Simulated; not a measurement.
**Cr: a trial structure relaxed**

Aim: relax Cr from this start, iodine type (Cmce, No. 64), and see where it ends.

Computed with an electronic-structure code (DFT r2SCAN, scalar-relativistic, plane waves, PAW, unless a step's input says otherwise).

## (1) The system as given

The structure is orthorhombic, space group Cmce (No. 64). The conventional cell has a = 4.977 Å, b = 3.289 Å, c = 6.709 Å, α = 90.00°, β = 90.00°, γ = 90.00°. Cr (site symmetry m) has 1 Cr at 1.85 Å as nearest neighbours.

As a file:

```xyz
4
Lattice="2.4883 -1.6446 0.0000 2.4883 1.6446 0.0000 0.0000 0.0000 6.7087" Properties=species:S:1:pos:R:3 pbc="T T T"
Cr    2.4883   -1.1512    0.7849
Cr    2.4883   -0.4934    4.1393
Cr    2.4883    1.1512    5.9238
Cr    2.4883    0.4934    2.5694
```

## (2) Quick check of gap, pressure and forces

Contents of input.yaml:

```yaml
crystal:
  lattice:
    - [2.4883407319, -1.6446028683, 0.0]
    - [2.4883407319, 1.6446028683, 0.0]
    - [0.0, 0.0, 6.7087449643]
  atoms:
    - { symbol: Cr, position: [0.85, 0.15, 0.117], spin: 3.0 }
    - { symbol: Cr, position: [0.65, 0.35, 0.617], spin: 3.0 }
    - { symbol: Cr, position: [0.15, 0.85, 0.883], spin: 3.0 }
    - { symbol: Cr, position: [0.35, 0.65, 0.383], spin: 3.0 }
basis:
  ecutwfc: 500
kpoints:
  mp_grid: { grid: [6, 6, 4] }
hamiltonian:
  xc: r2scan
scf:
  occupations: { method: gaussian, width: 0.1 }
  lower_state_search: "off"
output:
  forces: true
  stress: true
  eigenvalues: true
  populations: true
magnetization:
  spin_polarized: true
```

Output (excerpt; [...] marks lines left out):

```text
Warning: RAYON_NUM_THREADS=4 ignored (pool sized by the plan → 4); use --threads N
[...]
Pseudopotentials: kind: paw
Pseudopotential: Cr, paw, valence charge 14, recommended cutoff 500 eV (meta_gga), Cr.paw
Functional definition: r2SCAN
[...]
Crystal: 4 atoms, lattice volume = 54.909 Å³
Basis set: ecut = 500 eV, 1393 PW (Γ), exchange–correlation on 96×96×200 points (64 copies of the dense FFT grid, shifted against one another)
Bands: 41, of which v1, the nominal top of the filled ones, is band 28 counted from 1 (27 counted from 0)
Symmetry: 8 space group operations
Space group: Cmce (ITA 64), of the structure as read, at distance tolerance 3.8e-5 Å
Magnetic group: BNS 64.469 (UNI 567), of the structure as read, at distance tolerance 3.8e-5 Å
k-points: 39 of 144
[...]
Starting moments: Σ|m| = 12 μB on 4 of 4 sites
[...]
SCF iter   1: F=-13518.853555 eV  HF=-13525.233877 eV  |F-HF|=6.38e0  |Δ(HF+E_count)|=         —  Δρ=1.66e-1 (↑1.66e-1 ↓6.05e-2)  dr2=1.11e1  dr2_τ=1.98e-1  dr2_m=4.95e0  M=6.291 μB ∫|m|=6.291 μB  β_m=0.30  ethr=3.10e-3  ⟨swp⟩=4.0  Hψ=9790  notcnv=0
[...]
spin=Collinear: Kerker preconditioning applied to the charge; magnetization (m = ρ↑ − ρ↓) channel mixes plain (no charge-response kernel on spin).
[...]
this state was not tested for a lower state beside it, because the mixer in use, unlike msr1, does not test its closes by its own steps (another_mixer; see scf.mixing.algorithm and scf.lower_state_search)
SCF converged after 24 iterations
Magnetization: 1.5482 μB (28.7741 up, 27.2259 down)
Absolute magnetization: 1.5745 μB (∫|ρ↑−ρ↓|, with the PAW one-centre terms)
Spin contamination: 0.0275 ħ² per cell (⟨S²⟩ above its minimum at these occupations)
Per-site moments (μB) at R_I (Å): [(0.3083092132231766, 0.7648640102262372), (0.3083092132231766, 0.7648640102262373), (0.3083092132231764, 0.7648640102262372), (0.3083092132231766, 0.7648640102262373)]
Free energy (F): -13525.917015 eV
[...]
E sigma→0 (E₀):  -13525.905727 eV
Entropy (-TS):   -0.022575 eV (-5.644 meV/atom)
Fermi energy:    16.010431 eV
[...]
--- Forces (eV/Å), atoms counted from 1 ---
  atom   1  Cr     0.00000000     0.84769363     0.20410375
  atom   2  Cr    -0.00000000    -0.84769363     0.20410375
  atom   3  Cr    -0.00000000    -0.84769363    -0.20410375
  atom   4  Cr     0.00000000     0.84769363    -0.20410375
[...]
--- Stress (GPa, compression-positive) ---
      -35.986070       0.000000      -0.000000
        0.000000      -9.303589      -0.000000
       -0.000000      -0.000000       3.631315
  P = ⅓ Tr σ = -13.8861 GPa (-138.861 kbar)
--- Band table (eV; the first three rows and the last of 78) ---
[...]
--- Löwdin populations: 4 sites ---
  site symbol       q [e]    m [muB]
     0     Cr     13.9042     0.3910
     1     Cr     13.9042     0.3910
     2     Cr     13.9042     0.3910
     3     Cr     13.9042     0.3910
  spilling = 0.006842 (of n_electrons = 56.000000)
```

Run time: 18 s. Hardware: 4 threads of an x86-64 CPU, shared host; peak memory 0.7 GiB.

Site by site:

```csv
atom,moment in the atom's sphere (μB),Löwdin electrons
Cr1,0.31,13.90
Cr2,0.31,13.90
Cr3,0.31,13.90
Cr4,0.31,13.90
```

The Löwdin counts miss 0.38 of the 56 electrons, which the atomic orbitals do not span, so they are no charges.

The probe gives pressure -13.9 GPa, largest force 0.87 eV/Å, gap on this mesh none (metal). Stress or forces are large, so a loose relaxation on a coarse mesh comes first.

## (3) Coarse relaxation

Contents of input.yaml:

```yaml
crystal:
  lattice:
    - [2.4883407319, -1.6446028683, 0.0]
    - [2.4883407319, 1.6446028683, 0.0]
    - [0.0, 0.0, 6.7087449643]
  atoms:
    - { symbol: Cr, position: [0.85, 0.15, 0.117], spin: 0.34 }
    - { symbol: Cr, position: [0.65, 0.35, 0.617], spin: 0.34 }
    - { symbol: Cr, position: [0.15, 0.85, 0.883], spin: 0.34 }
    - { symbol: Cr, position: [0.35, 0.65, 0.383], spin: 0.34 }
basis:
  ecutwfc: 500
kpoints:
  mp_grid: { grid: [6, 6, 4] }
hamiltonian:
  xc: r2scan
scf:
  occupations: { method: gaussian, width: 0.1 }
  lower_state_search: "off"
output:
  forces: true
  stress: true
  eigenvalues: true
  populations: true
magnetization:
  spin_polarized: true
relax:
  adjacent_minimum: "off"
  f_tol: 0.04
  max_steps: 70
  cell: { stress_tol: 0.4 }
```

Output:

```text
Warning: RAYON_NUM_THREADS=4 ignored (pool sized by the plan → 4); use --threads N
Engine: dft, x86_64-unknown-linux-gnu
Pseudopotentials: kind: paw
Pseudopotential: Cr, paw, valence charge 14, recommended cutoff 500 eV (meta_gga), Cr.paw
Functional definition: r2SCAN
  parameter k0 = 0.174
  parameter k1 = 0.065
  parameter a1 = 4.9479
  exchange = r2scan_x(k0 = k0, k1 = k1, a1 = a1)
  correlation = r2scan_c
Crystal: 4 atoms, lattice volume = 54.909 Å³
Basis set: ecut = 500 eV, 1393 PW (Γ), exchange–correlation on 96×96×200 points (64 copies of the dense FFT grid, shifted against one another)
Bands: 35, of which v1, the nominal top of the filled ones, is band 28 counted from 1 (27 counted from 0)
Symmetry: 8 space group operations
Space group: Cmce (ITA 64), of the structure as read, at distance tolerance 3.8e-5 Å
Magnetic group: BNS 64.469 (UNI 567), of the structure as read, at distance tolerance 3.8e-5 Å
k-points: 39 of 144
Non-local potential: Cr, projectors of the file, l = 0: 3, l = 1: 2, l = 2: 3, l = 3: 1
PAW form: soft (Blöchl's): semilocal exchange-correlation on the pseudo side does not see the compensation charge
PAW frozen core: Cr, regenerated for the run's functional (the file was generated under x = pbe(κ = 0.804, μ = 0.2195149727645171), c = pbe(β = 0.06672455060314922))
PAW one-centre angular grid: Cr, 590 points (default); XC on 160 Gauss nodes
Initial density: superposition of atomic densities (chi_scale 0.1, normalization cell)
Starting moments: Σ|m| = 1.36 μB on 4 of 4 sites
Initial wavefunctions: pseudopotential atomic-orbital guess
Functional: x = r2scan, c = r2scan; τ floored in thin density (d = 2e-4 eV/Å³)
SCF iter   1: F=-13518.632456 eV  HF=-13529.192182 eV  |F-HF|=1.06e1  |Δ(HF+E_count)|=         —  Δρ=9.59e-2 (↑9.59e-2 ↓7.72e-2)  dr2=1.37e1  dr2_τ=6.34e-2  dr2_m=6.82e-2  M=0.989 μB ∫|m|=0.989 μB  β_m=0.30  ethr=3.10e-3  ⟨swp⟩=3.5  Hψ=8601  notcnv=0
preconditioner: auto → Kerker (q_TF=auto, 2.737 Å⁻¹)  [metal: Δε(μ)=0.021 eV  Ē_g=4.330 eV  σ=0.100 eV  W_gap=0.12  n_scr=22 (ndim 8)  ℏωp=24.5 eV  f_vac=0.000  D(μ)=4.53/eV (n_scr^D=52)]
spin=Collinear: Kerker preconditioning applied to the charge; magnetization (m = ρ↑ − ρ↓) channel mixes plain (no charge-response kernel on spin).
SCF iter   2: F=-13524.467217 eV  HF=-13526.167793 eV  |F-HF|=1.70e0  |Δ(HF+E_count)|=    3.02e0  Δρ=4.77e-2 (↑4.77e-2 ↓3.92e-2)  dr2=3.57e0  dr2_τ=3.71e-2  dr2_m=2.85e-2  M=0.996 μB ∫|m|=0.997 μB  β_m=0.30  ethr=3.10e-3  ⟨swp⟩=2.3  Hψ=6051  notcnv=0  defer=80  κ⁻¹=1.0e0(r=1)
SCF iter   3: F=-13525.839574 eV  HF=-13525.810132 eV  |F-HF|=2.94e-2  |Δ(HF+E_count)|=   3.58e-1  Δρ=1.71e-2 (↑1.49e-2 ↓1.71e-2)  dr2=3.17e-1  dr2_τ=1.02e-2  dr2_m=1.10e-2  M=1.023 μB ∫|m|=1.025 μB  β_m=0.30  ethr=3.10e-3  ⟨swp⟩=3.3  Hψ=6008  notcnv=0  defer=78  κ⁻¹=3.2e-3(r=2)
SCF iter   4: F=-13525.872460 eV  HF=-13525.904934 eV  |F-HF|=3.25e-2  |Δ(HF+E_count)|=   9.48e-2  Δρ=1.01e-2 (↑7.34e-3 ↓1.01e-2)  dr2=9.05e-2  dr2_τ=2.06e-3  dr2_m=5.89e-3  M=1.024 μB ∫|m|=1.028 μB  β_m=1.00  ethr=5.67e-4  ⟨swp⟩=2.1  Hψ=5907  notcnv=0  defer=85  κ⁻¹=2.7e-4(r=3)
SCF iter   5: F=-13525.905455 eV  HF=-13525.911630 eV  |F-HF|=6.18e-3  |Δ(HF+E_count)|=   6.70e-3  Δρ=1.66e-3 (↑1.66e-3 ↓1.41e-3)  dr2=1.55e-3  dr2_τ=3.82e-4  dr2_m=2.32e-4  M=1.029 μB ∫|m|=1.038 μB  β_m=1.00  ethr=1.62e-4  ⟨swp⟩=2.6  Hψ=5100  notcnv=0  defer=85  κ⁻¹=3.4e-5(r=4)
SCF iter   6: F=-13525.908912 eV  HF=-13525.908468 eV  |F-HF|=4.44e-4  |Δ(HF+E_count)|=   3.16e-3  Δρ=1.55e-3 (↑1.55e-3 ↓7.31e-4)  dr2=1.86e-3  dr2_τ=1.73e-5  dr2_m=2.06e-4  M=1.049 μB ∫|m|=1.062 μB  β_m=1.00  ethr=2.76e-6  ⟨swp⟩=2.0  Hψ=5953  notcnv=0  defer=81  κ⁻¹=2.1e-6(r=5)
SCF iter   7: F=-13525.910522 eV  HF=-13525.908899 eV  |F-HF|=1.62e-3  |Δ(HF+E_count)|=   4.31e-4  Δρ=9.82e-4 (↑4.26e-4 ↓9.82e-4)  dr2=5.19e-4  dr2_τ=1.10e-5  dr2_m=8.24e-5  M=1.065 μB ∫|m|=1.078 μB  β_m=1.00  ethr=2.76e-6  ⟨swp⟩=2.0  Hψ=5187  notcnv=0  defer=81  κ⁻¹=1.6e-6(r=6)
[... 37 lines left out ...]
[... 23 lines left out ...]
relax step   2: F+E_penalty+E_count = -13526.62178813 eV  Δ(F+E_penalty+E_count) = -7.048e-1 eV  max|allowed force component| = 1.097e0 eV/Å  Δτ_max = 0.0304 Å  P = -8.452 GPa  Ω = 51.631 Å³  energy of the carried Pulay correction = +2.038e-3 eV  (14 SCF iters, dr2 threshold 4.00e-7 eV, accepted)
[... 67 lines left out ...]
relax step   5: F+E_penalty+E_count = -13529.25348918 eV  Δ(F+E_penalty+E_count) = -8.593e-1 eV  max|allowed force component| = 3.329e-1 eV/Å  Δτ_max = 0.1140 Å  P = +9.646 GPa  Ω = 44.228 Å³  energy of the carried Pulay correction = +7.139e-3 eV  (12 SCF iters, dr2 threshold 4.00e-7 eV, accepted)
[... 93 lines left out ...]
relax step  10: F+E_penalty+E_count = -13529.90035549 eV  Δ(F+E_penalty+E_count) = -3.133e-4 eV  max|allowed force component| = 4.965e-4 eV/Å  Δτ_max = 0.0006 Å  P = +0.003 GPa  Ω = 45.157 Å³  energy of the carried Pulay correction = -1.592e-5 eV  (8 SCF iters, dr2 threshold 4.00e-7 eV, accepted)
[... 9 lines left out ...]
relax step  11: F+E_penalty+E_count = -13529.90038443 eV  Δ(F+E_penalty+E_count) = -2.895e-5 eV  max|allowed force component| = 4.982e-4 eV/Å  Δτ_max = 0.0000 Å  P = +0.003 GPa  Ω = 45.157 Å³  stress off target by 6.29e-2 GPa  SCF on the basis re-selected at this cell (its energy is not comparable with the rows above)  (4 SCF iters)
[... 1 line left out ...]
SCF converged after 4 iterations
Stability not checked: this state was not tested for a lower state beside it, because the mixer in use, unlike msr1, does not test its closes by its own steps (another_mixer; see scf.mixing.algorithm and scf.lower_state_search)
Magnetization: -0.0000 μB (28.0000 up, 28.0000 down)
Absolute magnetization: 0.0000 μB (∫|ρ↑−ρ↓|, with the PAW one-centre terms)
Spin contamination: 0.0000 ħ² per cell (⟨S²⟩ above its minimum at these occupations)
Per-site moments (μB) at R_I (Å): [(-5.6783885615919796e-8, 1.008152989571951), (-5.678388565114161e-8, 1.008152989571951), (-5.678388586272176e-8, 1.008152989571951), (-5.6783885843144974e-8, 1.008152989571951)]
Free energy (F): -13529.900384 eV
Harris-Foulkes:  -13529.900384 eV  (|F-HF|=7.82e-9)
Internal energy: -13529.885237 eV  (E = F + TS)
E sigma→0 (E₀):  -13529.892811 eV
Entropy (-TS):   -0.015148 eV (-3.787 meV/atom)
Fermi energy:    19.953014 eV
--- Per-component energies (eV) ---
  E_band       = -620.030718
  E_kinetic    = 1376.937944
  E_local      = -4610.164630  (includes V_loc(G=0)·N_el)
  E_nonlocal   = 314.484853
  E_hartree    = 2019.980346
  E_xc         = -553.249005
  E_vxc        = -805.133555  (∫ρ·V_xc dr)
  E_paw        = -4808.781840  (= ΣΔE_a)
  E_vpaw       = -986.899820  (= ΣTr[D̂ρ^β])
  E_aug_tail   = 0.000941  (compensation charges beyond the density's cutoff)
  E_vtau       = 50.784299  (kinetic-family band-sum trace: ∫τ·v_τ [+ j·A + Jᵃ·Aᵃ] dr)
  E_ewald      = -7268.004536
  E_core_change = -1.089309  (= ΣΔE_core)
  E_smearing   = -0.015148  (= −TS)
  E_closure    = 0.000000  (closes the sum)
  Σ components = -13529.900384   (vs F -13529.900384, Δ=0.00e0)
--- Forces (eV/Å), atoms counted from 1 ---
  atom   1  Cr     0.00000000    -0.00004695    -0.00049816
  atom   2  Cr     0.00000000     0.00004695    -0.00049816
  atom   3  Cr    -0.00000000     0.00004695     0.00049816
  atom   4  Cr    -0.00000000    -0.00004695     0.00049816
  max |Σ_I F_I| component: 1.06e-21 eV/Å
--- Stress (GPa, compression-positive) ---
       -0.051890      -0.000000       0.000000
       -0.000000      -0.001734      -0.000000
        0.000000      -0.000000       0.062917
  P = ⅓ Tr σ = 0.0031 GPa (0.031 kbar)
--- Band table (eV; the first three rows and the last of 78) ---
[... 4 lines left out ...]
--- Relaxed structure (9 steps of the walk, 9 accepted, 2 SCFs on fresh bases) ---
  F+E_penalty+E_count = -13529.90038443 eV   max|allowed force component| = 4.982e-4 eV/Å   (the final SCF, on the basis selected at the relaxed cell)
  cell:  # Å, volume = 45.1570 Å³
    - [1.995630997843658, -1.4108962917308057, -4.856689426793311e-18]
    - [1.995630997843658, 1.4108962917308057, 4.856689426793309e-18]
    - [-2.337080905407578e-33, 1.9811646545921738e-17, 8.018987229999633]
  atoms:
    - { symbol: Cr, position: [0.7499959860470127, 0.2500040139529872, 0.1250024700349873] }
    - { symbol: Cr, position: [0.7500040139529873, 0.24999598604701262, 0.6250024700349873] }
    - { symbol: Cr, position: [0.2500040139529872, 0.7499959860470127, 0.8749975299650128] }
    - { symbol: Cr, position: [0.24999598604701262, 0.7500040139529873, 0.3749975299650128] }
--- Löwdin populations: 4 sites ---
  site symbol       q [e]    m [muB]
     0     Cr     13.9012    -0.0000
     1     Cr     13.9012    -0.0000
     2     Cr     13.9012    -0.0000
     3     Cr     13.9012    -0.0000
  spilling = 0.007054 (of n_electrons = 56.000000)
```

Run time: 1.8 min. Hardware: 4 threads of an x86-64 CPU, shared host; peak memory 0.71 GiB.

Relaxation path:

| step | E - E(step 1) (eV/cell) | largest force component (eV/Å) | pressure (GPa) | volume (Å³) |
| --- | --- | --- | --- | --- |
| 1 | 0.0000 | 0.8477 | -13.89 | 54.91 |
| 2 | -0.7048 | 1.0971 | -8.45 | 51.63 |
| 3 | -1.4880 | 1.3437 | -4.00 | 48.95 |
| 4 | -2.4772 | 1.2123 | 1.63 | 46.46 |
| 5 | -3.3365 | 0.3329 | 9.65 | 44.23 |
| 6 | -3.8011 | 0.1509 | 5.94 | 44.38 |
| 7 | -3.9756 | 0.0195 | 1.21 | 44.97 |
| 8 | -3.9800 | 0.0022 | 0.09 | 45.13 |
| 9 | -3.9830 | 0.0023 | 0.18 | 45.13 |
| 10 | -3.9833 | 0.0005 | 0.00 | 45.16 |
| 11 | -3.9834 | 0.0005 | 0.00 | 45.16 |

Step 1 is the start. Steps 9, 11 each repeat the geometry before them on a plane-wave basis chosen anew, so the energy can jump there without any move.

Lengths and angles in the start's conventional setting:

|  | before | after | change |
| --- | --- | --- | --- |
| a (Å) | 4.977 | 3.991 | -19.8 % |
| b (Å) | 3.289 | 2.822 | -14.2 % |
| c (Å) | 6.709 | 8.019 | +19.5 % |
| volume (Å³/atom) | 13.73 | 11.29 | -17.8 % |
| shortest distance (Å) | 1.854 | 2.444 | +31.8 % |
| space group (0.01 Å) | Cmce | Fmmm | changed |

By site:

```csv
atom,Löwdin electrons
Cr1,13.90
Cr2,13.90
Cr3,13.90
Cr4,13.90
```

The Löwdin counts miss 0.40 of the 56 electrons, which the atomic orbitals do not span, so they are no charges.

[end of part 1 of 2]
